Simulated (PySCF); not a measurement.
# One shape, several levels: doublet [AsH3]+

We compute a comparison of 6 runs (U-r2SCAN/cc-pVTZ, UM06-L/cc-pVTZ, UPBE/cc-pVTZ, UPBE0/cc-pVTZ, USVWN5/cc-pVTZ, USCS-MP2/cc-pVTZ) of doublet [AsH3]+. 

The results are computed with PySCF 2.14.0.

4 further runs of the same task are left out: 4 set aside as unsound or not needed. Runs told in other sessions of the task aren't counted.

### Step 1. The molecule

[AsH3]+: 4 atoms, total charge +1, spin state doublet. As SMILES of the parent species, `[AsH3]`. Geometry: relaxed at PBE0-D4/def2-TZVP. That shape belongs to the parent species and isn't relaxed for this state.

Bond lengths: As1–H2 1.522 Å, As1–H3 1.522 Å, As1–H4 1.522 Å. Angles: H2–As1–H3 92.0°, H2–As1–H4 92.0°, H3–As1–H4 92.0°.

### Step 2. The energy at U-r2SCAN/cc-pVTZ (run 1)

run.py

```python
from pyscf import gto, dft

system = gto.M(
    atom=[
    ('As', (-0.215800, 0.487600, -0.346000)),
    ('H', (0.349900, 0.630300, 1.059400)),
    ('H', (-1.068000, -0.705500, 0.061100)),
    ('H', (0.933900, -0.412500, -0.774500)),
],
    max_memory=1860,
    verbose=4,
    spin=1,
    charge=1,
    basis='cc-pvtz',
)

calc0 = dft.UKS(system)
calc0.xc = 'r2scan'
calc0.grids.level = 5
calc0.conv_tol = 1e-10
calc0.kernel()
if not calc0.converged:
    calc0 = calc0.newton().run(calc0.mo_coeff, calc0.mo_occ)

energy = calc0.e_tot
print('E = %.10f Eh' % energy)
```

Run with:

```sh
$ OMP_NUM_THREADS=1 python run.py
```

Output:

```text
PySCF version 2.14.0

[INPUT] num. atoms = 4
[INPUT] num. electrons = 35
[INPUT] charge = 1
[INPUT] spin (= nelec alpha-beta = 2S) = 1
[INPUT] symmetry False subgroup None
[INPUT] Mole.unit = angstrom
[INPUT] Symbol           X                Y                Z      unit          X                Y                Z       unit  Magmom
[INPUT]  1 As    -0.215800000000   0.487600000000  -0.346000000000 AA   -0.407802897681   0.921430458338  -0.653845239100 Bohr   0.0
[INPUT]  2 H      0.349900000000   0.630300000000   1.059400000000 AA    0.661215170985   1.191094376313   2.001975856364 Bohr   0.0
[INPUT]  3 H     -1.068000000000  -0.705500000000   0.061100000000 AA   -2.018227501035  -1.333201780881   0.115462266211 Bohr   0.0
[INPUT]  4 H      0.933900000000  -0.412500000000  -0.774500000000 AA    1.764815227731  -0.779512026383  -1.463592883476 Bohr   0.0

nuclear repulsion = 35.1531779532257
number of shells = 28
number of NR pGTOs = 159
number of NR cGTOs = 85
basis = cc-pvtz
ecp = {}

[... 37 lines left out ...]
WARN: HOMO -0.301142727333771 >= LUMO -0.30114272733377
[... 38 lines left out ...]
converged SCF energy = -2237.30822430477  <S^2> = 0.7533981  2S+1 = 2.0033952
E = -2237.3082243048 Eh
```

Wall time 24 s (1 thread of Arm Neoverse V2, shared host); peak memory 0.45 GiB.

### Step 3. The energy at UM06-L/cc-pVTZ (run 2)

geometry.xyz

```xyz
4

As    -0.215800     0.487600    -0.346000
H      0.349900     0.630300     1.059400
H     -1.068000    -0.705500     0.061100
H      0.933900    -0.412500    -0.774500
```

run.py

```python
from pyscf import gto, dft

mol = gto.Mole()
mol.atom = 'geometry.xyz'
mol.charge = 1
mol.spin = 1
mol.basis = 'cc-pvtz'
mol.verbose = 4
mol.max_memory = 1860
mol.build()

calc0 = dft.UKS(mol, xc='m06-l')
calc0.conv_tol = 1e-10
calc0.grids.level = 5
calc0.kernel()
if not calc0.converged:
    calc0 = calc0.newton().run(calc0.mo_coeff, calc0.mo_occ)

e_final = calc0.e_tot
print(f'total energy: {e_final:.8f} hartree')
```

Run with:

```sh
$ OMP_NUM_THREADS=1 python run.py
```

Output:

```text
PySCF version 2.14.0

[INPUT] num. atoms = 4
[INPUT] num. electrons = 35
[INPUT] charge = 1
[INPUT] spin (= nelec alpha-beta = 2S) = 1
[INPUT] symmetry False subgroup None
[INPUT] Mole.unit = angstrom
[INPUT] Symbol           X                Y                Z      unit          X                Y                Z       unit  Magmom
[INPUT]  1 As    -0.215800000000   0.487600000000  -0.346000000000 AA   -0.407802897681   0.921430458338  -0.653845239100 Bohr   0.0
[INPUT]  2 H      0.349900000000   0.630300000000   1.059400000000 AA    0.661215170985   1.191094376313   2.001975856364 Bohr   0.0
[INPUT]  3 H     -1.068000000000  -0.705500000000   0.061100000000 AA   -2.018227501035  -1.333201780881   0.115462266211 Bohr   0.0
[INPUT]  4 H      0.933900000000  -0.412500000000  -0.774500000000 AA    1.764815227731  -0.779512026383  -1.463592883476 Bohr   0.0

nuclear repulsion = 35.1531779532257
number of shells = 28
number of NR pGTOs = 159
number of NR cGTOs = 85
basis = cc-pvtz
ecp = {}

[... 34 lines left out ...]
WARN: HOMO -0.286509663816253 >= LUMO -0.286509663816252
[... 38 lines left out ...]
converged SCF energy = -2237.26397417713  <S^2> = 0.75175748  2S+1 = 2.0017567
total energy: -2237.26397418 hartree
```

Wall time 24 s (1 thread of Arm Neoverse V2, shared host); peak memory 0.45 GiB.

Runs 3 to 5 aren't shown in full; the table further down has their settings and results.

### Step 4. A single-point energy at USCS-MP2/cc-pVTZ (run 6)

run.py

```python
from pyscf import gto, mp

mol = gto.Mole()
mol.atom = '''
As    -0.407803     0.921430    -0.653845
H      0.661215     1.191094     2.001976
H     -2.018228    -1.333202     0.115462
H      1.764815    -0.779512    -1.463593
'''
mol.charge = 1
mol.unit = 'bohr'
mol.verbose = 4
mol.basis = 'cc-pvtz'
mol.spin = 1
mol.max_memory = 1860
mol.build()

calc0 = mol.UHF()
calc0.conv_tol = 1e-10
calc0.kernel()
if not calc0.converged:
    calc0 = calc0.newton().run(calc0.mo_coeff, calc0.mo_occ)

pt = mp.MP2(calc0, frozen=9).run()
energy = calc0.e_tot + 1.2 * pt.e_corr_os + pt.e_corr_ss / 3
print('Final energy', energy)
```

Run with:

```sh
$ OMP_NUM_THREADS=1 python run.py
```

Output:

```text
PySCF version 2.14.0

[INPUT] num. atoms = 4
[INPUT] num. electrons = 35
[INPUT] charge = 1
[INPUT] spin (= nelec alpha-beta = 2S) = 1
[INPUT] symmetry False subgroup None
[INPUT] Mole.unit = bohr
[INPUT] Symbol           X                Y                Z      unit          X                Y                Z       unit  Magmom
[INPUT]  1 As    -0.215800054145   0.487599757458  -0.345999873474 AA   -0.407803000000   0.921430000000  -0.653845000000 Bohr   0.0
[INPUT]  2 H      0.349899909518   0.630299800864   1.059400076009 AA    0.661215000000   1.191094000000   2.001976000000 Bohr   0.0
[INPUT]  3 H     -1.068000264041  -0.705500115953   0.061099859127 AA   -2.018228000000  -1.333202000000   0.115462000000 Bohr   0.0
[INPUT]  4 H      0.933899879490  -0.412499986039  -0.774500061662 AA    1.764815000000  -0.779512000000  -1.463593000000 Bohr   0.0

nuclear repulsion = 35.153179869071
number of shells = 28
number of NR pGTOs = 159
number of NR cGTOs = 85
basis = cc-pvtz
ecp = {}

[... 69 lines left out ...]
converged SCF energy = -2235.62737438242  <S^2> = 0.75510046  2S+1 = 2.005094
[... 1 line left out ...]
******** <class 'pyscf.mp.ump2.UMP2'> ********
nocc = (np.int64(9), np.int64(8)), nmo = (76, 76)
frozen orbitals 9
E(UMP2) = -2235.82461446816  E_corr = -0.19724008574111
E(SCS-UMP2) = -2235.82373580101  E_corr = -0.196361418592514
E_corr(same-spin) = -0.046530789573251
E_corr(oppo-spin) = -0.150709296167859
Final energy -2235.8237358010138
```

Wall time 2.6 s (1 thread of Arm Neoverse V2, shared host); peak memory 0.19 GiB.

### Step 5. The series

| run | level | integration grid | frozen core orbitals | energy (Eh) | HOMO energy (eV) | LUMO energy (eV) | ⟨S²⟩ | wall time |
| --- | --- | --- | --- | --- | --- | --- | --- | --- |
| 1 | U-r2SCAN/cc-pVTZ | 5 | – | -2237.308224 | -16.17 | -13.64 | 0.753 | 24 s |
| 2 | UM06-L/cc-pVTZ | 5 | – | -2237.263974 | -15.78 | -14.01 | 0.752 | 24 s |
| 3 | UPBE/cc-pVTZ | 5 | – | -2236.976129 | -15.66 | -14.07 | 0.752 | 11 s |
| 4 | UPBE0/cc-pVTZ | 5 | – | -2237.044921 | -16.97 | -12.93 | 0.752 | 13 s |
| 5 | USVWN5/cc-pVTZ | 5 | – | -2234.002276 | -15.62 | -14.38 | 0.751 | 7.5 s |
| 6 | USCS-MP2/cc-pVTZ | – | 9 | -2235.823736 | -20.29 | -8.56 | 0.755 | 2.6 s |

### Step 6. Summary of results

| quantity | value |
| --- | --- |
| run 6: total energy | -2235.82374 Eh |
| run 6: HOMO energy (Hartree–Fock orbitals) (highest over α and β) | -20.29 eV |
| run 6: LUMO energy (Hartree–Fock orbitals) (lowest over α and β) | -8.56 eV |
| run 6: correlation energy (9 core orbitals frozen) | -196.4 mEh |
| run 6: ⟨S²⟩ of the reference determinant | 0.755 |

What this shows: Totals of different functionals can't be ranked against each other. All runs together took 83 s, the longest 24 s.
